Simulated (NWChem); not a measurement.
acetate (C₂H₃O₂ anion); SMILES CC(=O)[O-]

```xyz
7

C     -0.0374     1.3515     0.0002
C     -0.0021    -0.2079     0.0003
O     -1.1141    -0.7927    -0.0002
O      1.1476    -0.7158    -0.0001
H      0.5082     1.7333     0.8786
H     -1.0688     1.7334     0.0125
H      0.4849     1.7313    -0.8932
```
Atoms are numbered in this order, from 1.

Computed with NWChem. Pople sets run with spherical d functions. Sets without diffuse functions describe the anion's extra electron poorly. Coordinates come from a B3LYP/def2-SVPD optimisation. The highest occupied level is positive in some or all of these runs, so the extra electron may be held by the finite basis. Atomic charges in e: unrestrained fits to the electrostatic potential beside Mulliken populations; buried atoms are poorly determined by the fit.

For level B3LYP/def2-SVP:

* **ESP C1**: -0.14
* **Mulliken C1**: 0.02
* **ESP C2**: 0.80
* **Mulliken C2**: 0.03
* **Mulliken O3**: -0.43
* **Mulliken O4**: -0.45

**Question.** How do the values read with level Hartree-Fock/6-31G* instead?

**Answer.** 
| Item | Value |
|---|---|
| ESP C1 | -0.25 |
| Mulliken C1 | -0.56 |
| ESP C2 | 0.97 |
| Mulliken C2 | 0.77 |
| Mulliken O3 | -0.79 |
| Mulliken O4 | -0.79 |
